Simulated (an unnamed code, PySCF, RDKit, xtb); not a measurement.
# CH2GaInS: a search for the lowest isomer, part 2 of 2

Only the formula CH2GaInS is given. Aim: find the structure of lowest free energy at 298.15 K, then its properties.

xtb, the unnamed code and PySCF; isolated molecules. Earlier steps stand in the parts before.

## Step 10: Last filter: a higher level

Each finalist gets a single point at CCSD(T)/def2-SVP + MP2/def2-TZVPP - MP2/def2-SVP.

c572ar, CCSD(T)/def2-SVP:

Contents of input.yaml:

```yaml
basis:
  gaussian:
    orbitals: def2-SVP
crystal:
  periodic: [false, false, false]
  atoms:
    - {symbol: C, position_ang: [-0.708669, -0.610431, 0.832319]}
    - {symbol: Ga, position_ang: [-1.154840, 0.893225, -0.268383]}
    - {symbol: In, position_ang: [1.599488, 0.234188, 0.684012]}
    - {symbol: S, position_ang: [0.466728, 2.152563, -0.825123]}
    - {symbol: H, position_ang: [-1.135483, -0.612302, 1.851280]}
    - {symbol: H, position_ang: [-0.865544, -1.606655, 0.381214]}
correlation:
  method: ccsd_t
  frozen_orbitals: {Ga: 9, H: 0, In: 4, S: 5, C: 1}
```

The run is started by

```sh
$ dft run input.yaml --threads 1 --pin off --max-ram 2610MiB --events-out events.jsonl --progress --plain --runs-dir runs
```

The log of the run, cut to the lines that bear on the results:

```text
Warning: RAYON_NUM_THREADS=1 ignored (pool sized by the plan → 1); use --threads N
Functional definition: HF
  name "HF"
[...]
1069 factors; integrals over basis functions are off by at most 6.9e-4 eV
[...]
mean field -69351.96701920 eV, -2548.6377795041 hartree, gradient 2.7e-6 eV, S^2 0.000000; 0 other end points of the search recorded, 0 dependent functions left out; unrestricted orbitals would lower it
19 core orbitals not correlated: weight in the atoms' cores, before any rotation towards them, 1.000 or more for the frozen orbitals, at most 0.000 for the correlated occupied ones
reference -69351.96701920 eV, -2548.6377795041 hartree; 19, 19 occupied and 62, 62 virtual orbitals, 1069 factors
second order -15.17244297 eV of doubles, -0.00000000 eV of singles
cycle   1  -14.91836184 eV  change    2.5e-1 eV  update   1.4e-1
[...]
cycle  11  -15.64730394 eV  change   -1.8e-5 eV  update   3.0e-5
perturbative correction -0.78579748 eV, -0.0288775248 hartree
Total energy: -69368.40012062 eV, -2549.2416848426 hartree
```

Wall time 16 s (1 thread of Arm Neoverse V2, shared host).

## Step 11: c572ar at MP2/def2-TZVPP

input.yaml: that of step 10 with these lines changed.

```diff
@@ -1,4 +1 @@
-basis:
-  gaussian:
-    orbitals: def2-SVP
 crystal:
@@ -12,4 +9,7 @@
     - {symbol: H, position_ang: [-0.865544, -1.606655, 0.381214]}
+basis:
+  gaussian:
+    orbitals: def2-TZVPP
 correlation:
-  method: ccsd_t
+  method: mp2
   frozen_orbitals: {Ga: 9, H: 0, In: 4, S: 5, C: 1}
```

The run is started by

```sh
$ dft run input.yaml --threads 1 --pin off --max-ram 2610MiB --events-out events.jsonl --progress --plain --runs-dir runs
```

The log of the run:

```text
Warning: RAYON_NUM_THREADS=1 ignored (pool sized by the plan → 1); use --threads N
[... 2 set-up lines as earlier in the session ...]
  exchange = exact_x
  correlation = 0
1394 factors; integrals over basis functions are off by at most 1.1e-3 eV
mean field evaluation 1: about -69360.0960 eV, gradient 3.4e1 eV
mean field evaluation 2: about -69360.1860 eV, gradient 3.4e1 eV
mean field evaluation 4: about -69363.6941 eV, gradient 3.9e0 eV
mean field evaluation 8: about -69363.7749 eV, gradient 4.4e-1 eV
mean field evaluation 16: about -69363.7769 eV, gradient 8.4e-6 eV
mean field -69363.77694799 eV, -2549.0717863820 hartree, gradient 8.4e-6 eV, S^2 0.000000; 0 other end points of the search recorded, 0 dependent functions left out; unrestricted orbitals would lower it
19 core orbitals not correlated: weight in the atoms' cores, before any rotation towards them, 1.000 or more for the frozen orbitals, at most 0.000 for the correlated occupied ones
reference -69363.77694799 eV, -2549.0717863820 hartree; 19, 19 occupied and 161, 161 virtual orbitals, 1394 factors
second order -23.13353229 eV of doubles, -0.00000000 eV of singles
Total energy: -69386.91048028 eV, -2549.9219280131 hartree
```

Wall time 11 s (1 thread of Arm Neoverse V2, shared host).

## Step 12: c935a at CCSD(T)/def2-SVP

Contents of input.yaml:

```yaml
crystal:
  periodic: [false, false, false]
  atoms:
    - symbol: C
      position_ang: [-0.644222, -0.385044, 0.036083]
    - symbol: Ga
      position_ang: [-1.578137, 1.277549, -0.649337]
    - symbol: In
      position_ang: [-0.531876, 1.670190, -3.347789]
    - symbol: S
      position_ang: [0.102282, -0.264446, -1.643371]
    - symbol: H
      position_ang: [0.117853, -0.285116, 0.823228]
    - symbol: H
      position_ang: [-1.222199, -1.313717, 0.153785]
basis:
  gaussian:
    orbitals: def2-SVP
correlation:
  method: ccsd_t
  frozen_orbitals: {Ga: 9, H: 0, In: 4, S: 5, C: 1}
```

The run is started by

```sh
$ dft run input.yaml --threads 1 --pin off --max-ram 2610MiB --events-out events.jsonl --progress --plain --runs-dir runs
```

The log of the run, cut to the lines that bear on the results:

```text
Warning: RAYON_NUM_THREADS=1 ignored (pool sized by the plan → 1); use --threads N
[... 2 set-up lines as earlier in the session ...]
[...]
1070 factors; integrals over basis functions are off by at most 9.7e-4 eV
[...]
mean field -69352.01083808 eV, -2548.6393898182 hartree, gradient 1.3e-6 eV, S^2 0.000000; 0 other end points of the search recorded, 0 dependent functions left out
19 core orbitals not correlated: weight in the atoms' cores, before any rotation towards them, 1.000 or more for the frozen orbitals, at most 0.000 for the correlated occupied ones
reference -69352.01083808 eV, -2548.6393898182 hartree; 19, 19 occupied and 62, 62 virtual orbitals, 1070 factors
second order -14.81395096 eV of doubles, -0.00000000 eV of singles
cycle   1  -14.76019756 eV  change    5.4e-2 eV  update   1.3e-1
[...]
cycle  10  -15.45658764 eV  change    2.7e-5 eV  update   3.1e-5
perturbative correction -0.69789110 eV, -0.0256470248 hartree
Total energy: -69368.16531682 eV, -2549.2330559618 hartree
```

Wall time 15 s (1 thread of Arm Neoverse V2, shared host).

For c572ar the log finds that unrestricted Hartree-Fock orbitals lie lower, a sign to watch the closed-shell reference there.

## Step 13: Putting it together

Energies in kcal/mol from c572ar; G adds the thermal terms to the CCSD(T)/def2-SVP + MP2/def2-TZVPP - MP2/def2-SVP energy.

| label | SMILES | spin | r2SCAN-D4/def2-SVP, relaxed | HF/def2-SVP | MP2/def2-SVP | CCSD(T)/def2-SVP + MP2/def2-TZVPP - MP2/def2-SVP | G | share at equilibrium | T1 |
| --- | --- | --- | --- | --- | --- | --- | --- | --- | --- |
| c572ar | [CH2]1[Ga][S][In]1 ‡ | singlet | 0.0 | 0.0 | 0.0 | 0.0 | 0.0 | 98.9 % | 0.019 |
| c935a | [CH2]1[S][In][Ga]1 ‡ | singlet | 2.9 | -1.0 | 7.3 | 2.1 | 2.7 | 1.1 % | 0.016 |
| c011a | [In][S]1[CH2][Ga]1 ‡ | singlet | 6.7 | -1.5 | 10.7 | 5.6 | 5.0 | < 0.1 % | 0.014 |

‡ marks the bonded skeleton alone, with all bonds drawn single: no Lewis structure was assigned that passes a check against the bond lengths.

Lowest found: c572ar, `[CH2]1[Ga][S][In]1` ‡, a singlet of point group Cs. Bond lengths: C1–Ga2 1.916 Å, C1–In3 2.462 Å, Ga2–S4 2.127 Å, In3–S4 2.691 Å, C1–H5 1.105 Å, C1–H6 1.105 Å. Angles: C1–Ga2–S4 115.9°, Ga2–C1–In3 85.1°, C1–In3–S4 83.3°, Ga2–S4–In3 75.6°, Ga2–C1–H5 116.2°, Ga2–C1–H6 116.1°, In3–C1–H5 114.7°, In3–C1–H6 114.7°, H5–C1–H6 108.7°.

```xyz
6

C    -0.7087   -0.6104    0.8323
Ga   -1.1548    0.8932   -0.2684
In    1.5995    0.2342    0.6840
S     0.4667    2.1526   -0.8251
H    -1.1355   -0.6123    1.8513
H    -0.8655   -1.6067    0.3812
```

‡ marks the bonded skeleton alone, with all bonds drawn single: no Lewis structure was assigned that passes a check against the bond lengths.

## Step 14: Density, orbitals and dipole (PBE0/def2-TZVPD)

Contents of input.yaml:

```yaml
basis:
  gaussian:
    orbitals: def2-TZVPD
crystal:
  periodic: [false, false, false]
  atoms:
    - {symbol: C, position_ang: [-0.708669, -0.610431, 0.832319]}
    - {symbol: Ga, position_ang: [-1.154840, 0.893225, -0.268383]}
    - {symbol: In, position_ang: [1.599488, 0.234188, 0.684012]}
    - {symbol: S, position_ang: [0.466728, 2.152563, -0.825123]}
    - {symbol: H, position_ang: [-1.135483, -0.612302, 1.851280]}
    - {symbol: H, position_ang: [-0.865544, -1.606655, 0.381214]}
output: {forces: true, orbitals: {seedname: orbitals}}
hamiltonian:
  xc: {name: PBE0}
```

The run is started by

```sh
$ dft run input.yaml --threads 1 --pin off --max-ram 2610MiB --events-out events.jsonl --progress --plain --runs-dir runs
```

The log of the run, cut to the lines that bear on the results:

```text
Warning: RAYON_NUM_THREADS=1 ignored (pool sized by the plan → 1); use --threads N
Functional definition: PBE0
  name "PBE0"
[...]
1528 factors; their error is unknown
[...]
mean field -69446.78752062 eV, -2552.1223686595 hartree, gradient 1.4e-5 eV, S^2 0.000000; 0 other end points of the search recorded, 0 dependent functions left out
[...]
reference -69446.78756398 eV, -2552.1223702529 hartree; 38, 38 occupied and 173, 173 virtual orbitals, 1528 factors
Total energy: -69446.78756398 eV, -2552.1223702529 hartree
Atom 0 at    -0.708669    -0.610431     0.832319 Å, force    -0.189244    -0.275701     0.150484 eV/Å
Atom 1 at    -1.154840     0.893225    -0.268383 Å, force     0.214869     0.022246     0.024483 eV/Å
Atom 2 at     1.599488     0.234188     0.684012 Å, force    -0.126119     0.050699    -0.058018 eV/Å
Atom 3 at     0.466728     2.152563    -0.825123 Å, force    -0.096511    -0.134042     0.073675 eV/Å
Atom 4 at    -1.135483    -0.612302     1.851280 Å, force     0.138855     0.018484    -0.317668 eV/Å
Atom 5 at    -0.865544    -1.606655     0.381214 Å, force     0.058150     0.318313     0.127044 eV/Å
Dipole moment:    -0.264989    -0.422761     0.238190 e Å
```

Wall time 19 s (1 thread of Arm Neoverse V2, shared host); peak memory 0.69 GiB.

## Step 15: Frequencies after a tight-binding relaxation (GFN2-xTB)

Contents of start.xyz:

```xyz
6
c572ar
C     -0.708669    -0.610431     0.832319
Ga    -1.154840     0.893225    -0.268383
In     1.599488     0.234188     0.684012
S      0.466728     2.152563    -0.825123
H     -1.135483    -0.612302     1.851280
H     -0.865544    -1.606655     0.381214
```

The run is started by

```sh
$ xtb start.xyz --gfn 2 --ohess tight
```

The log of the run, cut to the lines that bear on the results:

```text
* xtb version 6.7.1
[...]
          :  # basis functions                  36          :
[...]
          :  # electrons                        18          :
[...]
          :  Hamiltonian                  GFN2-xTB          :
[...]
          :  net charge                          0          :
          :  unpaired electrons                  0          :
[...]
   *** convergence criteria satisfied after 14 iterations ***
[...]
   *** GEOMETRY OPTIMIZATION CONVERGED AFTER 9 ITERATIONS ***
[...]
   *** convergence criteria satisfied after 3 iterations ***
[...]
         ::                     SUMMARY                     ::
         :::::::::::::::::::::::::::::::::::::::::::::::::::::
         :: total energy              -8.830717436256 Eh    ::
         :: gradient norm              0.000082571737 Eh/a0 ::
         :: HOMO-LUMO gap              1.579185989940 eV    ::
         ::.................................................::
         :: SCC energy                -8.874601282244 Eh    ::
         :: -> isotropic ES            0.029109562097 Eh    ::
         :: -> anisotropic ES          0.002727710122 Eh    ::
         :: -> anisotropic XC          0.003769700177 Eh    ::
         :: -> dispersion             -0.005039349696 Eh    ::
         :: repulsion energy           0.043883845988 Eh    ::
         :: add. restraining           0.000000000000 Eh    ::
         :: total charge               0.000000000000 e     ::
         :::::::::::::::::::::::::::::::::::::::::::::::::::::
[...]
         9        2.0000           -0.3493990              -9.5076 (HOMO)
        10                         -0.2913650              -7.9284 (LUMO)
[...]
     #   Z          covCN         q      C6AA      α(0)
     1   6          3.015    -0.239    34.412     9.623
     2  31          2.232     0.205   213.534    32.771
     3  49          1.551     0.419   368.986    43.630
     4  16          1.607    -0.470   161.934    21.426
     5   1          0.923     0.042     2.420     2.433
     6   1          0.923     0.042     2.420     2.433
[...]
          | TOTAL ENERGY               -8.830717436256 Eh   |
          | TOTAL ENTHALPY             -8.799794785498 Eh   |
          | TOTAL FREE ENERGY          -8.841729605202 Eh   |
          | GRADIENT NORM               0.000082569058 Eh/α |
[...]
```

## Step 16: Electronic excitations (TD-CAM-B3LYP/def2-SVPD)

An in-house driver calls PySCF's response routines at TD-CAM-B3LYP/def2-SVPD; it has no typed input.

The log of the run:

```text
coarse grid: 31944 points
cycle   1  E = -2550.9339380614  dE = -2.031e+01  |g| = 2.108e+00  |ddm| = 1.437e+01
cycle   2  E = -2526.7206373357  dE =  2.421e+01  |g| = 8.330e+00  |ddm| = 3.243e+01
cycle   3  E = -2552.1557788728  dE = -2.544e+01  |g| = 4.510e-01  |ddm| = 3.166e+01
cycle   4  E = -2552.1546905389  dE =  1.088e-03  |g| = 4.798e-01  |ddm| = 1.259e+00
cycle   5  E = -2552.2025536733  dE = -4.786e-02  |g| = 9.141e-02  |ddm| = 5.368e-01
cycle   6  E = -2552.2049315886  dE = -2.378e-03  |g| = 2.880e-02  |ddm| = 1.335e-01
cycle   7  E = -2552.2051856521  dE = -2.541e-04  |g| = 7.538e-03  |ddm| = 5.100e-02
cycle   8  E = -2552.2052081165  dE = -2.246e-05  |g| = 2.406e-03  |ddm| = 1.831e-02
cycle   9  E = -2552.2052111877  dE = -3.071e-06  |g| = 7.012e-04  |ddm| = 4.862e-03
final grid: 61032 points
cycle  10  E = -2552.2052173270  dE = -2.530e-07  |g| = 6.292e-04  |ddm| = 2.806e-03
cycle  11  E = -2552.2052172963  dE =  3.074e-08  |g| = 8.752e-04  |ddm| = 2.371e-03
cycle  12  E = -2552.2052175065  dE = -2.102e-07  |g| = 9.408e-05  |ddm| = 1.169e-03
cycle  13  E = -2552.2052175113  dE = -4.762e-09  |g| = 4.072e-05  |ddm| = 1.873e-04
cycle  14  E = -2552.2052175137  dE = -2.457e-09  |g| = 1.213e-05  |ddm| = 2.339e-04
cycle  15  E = -2552.2052175138  dE = -7.003e-11  |g| = 3.209e-06  |ddm| = 3.199e-05
converged SCF energy = -2552.2052175138

Static polarisability (au): isotropic 121.786, principal 80.600 120.162 164.596

Singlet excitations
state   eV       nm        f      main configurations
  1   2.9324    422.8   0.16338   H->L 0.93
  2   3.2478    381.7   0.00175   H-2->L 0.97
  3   3.3115    374.4   0.01597   H-1->L 0.85, H-3->L 0.10
  4   3.7529    330.4   0.06893   H->L+1 0.93
  5   4.2170    294.0   0.00005   H->L+2 0.92
  6   4.3734    283.5   0.00446   H-3->L 0.74
  7   4.5540    272.3   0.00260   H-1->L+1 0.84, H-1->L+2 0.13
  8   4.9981    248.1   0.00370   H-1->L+2 0.85, H-1->L+1 0.13

Triplet excitations (Tamm-Dancoff, eV): 1.5499 2.6626 2.8870
```

The roots found:

| excited state | energy (eV) | strength |
| --- | --- | --- |
| 1 | 2.932 | 0.1634 |
| 2 | 3.248 | 0.0018 |
| 3 | 3.312 | 0.0160 |
| 4 | 3.753 | 0.0689 |
| 5 | 4.217 | 0.0001 |
| 6 | 4.373 | 0.0045 |
| 7 | 4.554 | 0.0026 |
| 8 | 4.998 | 0.0037 |

## Step 17: The cation at the same geometry (PBE0/def2-TZVPD)

input.yaml: that of step 14 with these lines changed.

```diff
@@ -1,4 +1 @@
-basis:
-  gaussian:
-    orbitals: def2-TZVPD
 crystal:
@@ -12,4 +9,10 @@
     - {symbol: H, position_ang: [-0.865544, -1.606655, 0.381214]}
-output: {forces: true, orbitals: {seedname: orbitals}}
+basis:
+  gaussian:
+    orbitals: def2-TZVPD
+total_charge: 1
+magnetization:
+  spin_polarized: true
+  initial_magnetization: 1
 hamiltonian:
-  xc: {name: PBE0}
+  xc: pbe0
```

The run is started by

```sh
$ dft run input.yaml --threads 1 --pin off --max-ram 2610MiB --events-out events.jsonl --progress --plain --runs-dir runs
```

The log of the run:

```text
Warning: RAYON_NUM_THREADS=1 ignored (pool sized by the plan → 1); use --threads N
[... 2 set-up lines as earlier in the session ...]
  parameter a = 0.25
  parameter kappa = 0.804
  parameter beta = 0.06672455060314922
  exchange = (1 - a)*pbe_x(kappa = kappa, mu = beta*pi^2/3) + a*exact_x
  correlation = pbe_c(beta = beta)
1528 factors; their error is unknown
mean field evaluation 1: about -69418.7409 eV, gradient 6.3e1 eV
mean field evaluation 2: about -69366.6986 eV, gradient 9.4e1 eV
mean field evaluation 4: about -69436.0394 eV, gradient 2.2e1 eV
mean field evaluation 8: about -69438.7598 eV, gradient 3.4e-1 eV
mean field evaluation 16: about -69438.9966 eV, gradient 1.3e-2 eV
mean field evaluation 32: about -69438.3030 eV, gradient 4.8e0 eV
mean field -69438.99663728 eV, -2551.8360589778 hartree, gradient 2.6e-5 eV, S^2 0.762362; 2 other end points of the search recorded, 0 dependent functions left out
reference -69438.99667918 eV, -2551.8360605175 hartree; 38, 37 occupied and 173, 174 virtual orbitals, 1528 factors
Total energy: -69438.99667918 eV, -2551.8360605175 hartree
```

Wall time 39 s (1 thread of Arm Neoverse V2, shared host); peak memory 0.85 GiB.

Difference from the parent: 7.79 eV.

## Step 18: The anion at the same geometry (PBE0/def2-TZVPD)

input.yaml: that of step 17 with these lines changed.

```diff
@@ -1 +1,4 @@
+basis:
+  gaussian:
+    orbitals: def2-TZVPD
 crystal:
@@ -9,6 +12,7 @@
     - {symbol: H, position_ang: [-0.865544, -1.606655, 0.381214]}
-basis:
-  gaussian:
-    orbitals: def2-TZVPD
-total_charge: 1
+scf:
+  lower_state_search: off
+hamiltonian:
+  xc: {name: PBE0}
+total_charge: -1
 magnetization:
@@ -16,3 +20 @@
   initial_magnetization: 1
-hamiltonian:
-  xc: pbe0
```

The run is started by

```sh
$ dft run input.yaml --threads 1 --pin off --max-ram 2610MiB --events-out events.jsonl --progress --plain --runs-dir runs
```

The log of the run, cut to the lines that bear on the results:

```text
Warning: RAYON_NUM_THREADS=1 ignored (pool sized by the plan → 1); use --threads N
[... 2 set-up lines as earlier in the session ...]
[...]
1528 factors; their error is unknown
[...]
mean field -69448.05243604 eV, -2552.1688534439 hartree, gradient 7.0e-6 eV, S^2 0.756958; 0 other end points of the search recorded, 0 dependent functions left out
reference -69448.05247457 eV, -2552.1688548596 hartree; 39, 38 occupied and 172, 173 virtual orbitals, 1528 factors
Total energy: -69448.05247457 eV, -2552.1688548596 hartree
Checks for a lower state left out: stability, starts, cluster_reference, orbital_swaps, neighbouring_geometries, increment
```

Wall time 18 s (1 thread of Arm Neoverse V2, shared host); peak memory 0.73 GiB.

Parent less the species with the added electron: 1.26 eV.

## Step 19: The triplet at the same geometry (PBE0/def2-TZVPD)

input.yaml: that of step 18 with these lines changed.

```diff
@@ -1,4 +1 @@
-basis:
-  gaussian:
-    orbitals: def2-TZVPD
 crystal:
@@ -12,9 +9,9 @@
     - {symbol: H, position_ang: [-0.865544, -1.606655, 0.381214]}
-scf:
-  lower_state_search: off
+basis:
+  gaussian:
+    orbitals: def2-TZVPD
+magnetization:
+  spin_polarized: true
+  initial_magnetization: 2
 hamiltonian:
   xc: {name: PBE0}
-total_charge: -1
-magnetization:
-  spin_polarized: true
-  initial_magnetization: 1
```

The run is started by

```sh
$ dft run input.yaml --threads 1 --pin off --max-ram 2610MiB --events-out events.jsonl --progress --plain --runs-dir runs
```

The log of the run, cut to the lines that bear on the results:

```text
Warning: RAYON_NUM_THREADS=1 ignored (pool sized by the plan → 1); use --threads N
[... 7 set-up lines as earlier in the session ...]
1528 factors; their error is unknown
mean field evaluation 1: about -69432.7192 eV, gradient 4.9e1 eV
mean field evaluation 2: about -69385.5753 eV, gradient 8.6e1 eV
mean field evaluation 4: about -69444.1486 eV, gradient 1.4e1 eV
mean field evaluation 8: about -69445.0682 eV, gradient 6.2e-1 eV
mean field evaluation 16: about -69445.3150 eV, gradient 5.2e-3 eV
mean field evaluation 32: about -69445.0222 eV, gradient 1.6e0 eV
mean field -69445.31498975 eV, -2552.0682541481 hartree, gradient 1.8e-5 eV, S^2 2.020639; 2 other end points of the search recorded, 0 dependent functions left out
reference -69445.31503597 eV, -2552.0682558466 hartree; 39, 37 occupied and 172, 174 virtual orbitals, 1528 factors
Total energy: -69445.31503597 eV, -2552.0682558466 hartree
```

Run time: 35 s. Hardware: 1 thread of Arm Neoverse V2, shared host; peak memory 0.85 GiB.

It lies 1.47 eV above the singlet.

## Step 20: Outcome

What follows sums up all 2 parts.

| quantity | value |
| --- | --- |
| lowest structure found | [CH2]1[Ga][S][In]1 ‡, singlet, Cs |
| next finalist | [CH2]1[S][In][Ga]1 ‡, singlet, 2.7 kcal/mol higher in G |
| share at equilibrium, among the finalists | 98.9 % |
| funnel | 144 starts, 78 minima at GFN2-xTB, 10 screening runs, 5 rescued, 6 relaxed, 3 ranked |
| harmonic wavenumbers, lowest and highest (r2SCAN-D4/def2-SVP) | 131 and 3143 cm⁻¹ |
| rotational constants, same geometry | 0.1173, 0.0406, 0.03034 cm⁻¹ |
| dipole moment (PBE0/def2-TZVPD) | 2.66 D |
| HOMO energy (PBE0/def2-TZVPD) | -6.09 eV |
| LUMO energy (PBE0/def2-TZVPD) | -2.78 eV |
| HOMO–LUMO gap (PBE0/def2-TZVPD) | 3.31 eV |
| lowest excitation (TD-CAM-B3LYP/def2-SVPD) | 2.93 eV (f = 0.163) |
| lowest triplet excitation, same level, Tamm-Dancoff | 1.55 eV |
| vertical ionisation energy | 7.79 eV |
| vertical electron affinity | 1.26 eV |
| vertical triplet less singlet | +1.47 eV |

`[CH2]1[Ga][S][In]1` ‡ comes out lowest. The margin, 2.7 kcal/mol, is modest. r2SCAN-D4/def2-SVP, relaxed and MP2/def2-SVP already put its bonding pattern lowest among the structures in one piece; HF/def2-SVP favours the singlet [In][S]1[CH2][Ga]1 ‡. Spin-orbit coupling, which matters for elements this heavy, is left out. The search is not exhaustive (a finite list of starts, one conformer a finalist), so a lower isomer can't be ruled out. Patterns outside the rules of the enumeration were met only by chance. The lowest isomer need not be the one that is made and kept in a bottle, which depends on barriers.

‡ marks the bonded skeleton alone, with all bonds drawn single: no Lewis structure was assigned that passes a check against the bond lengths.
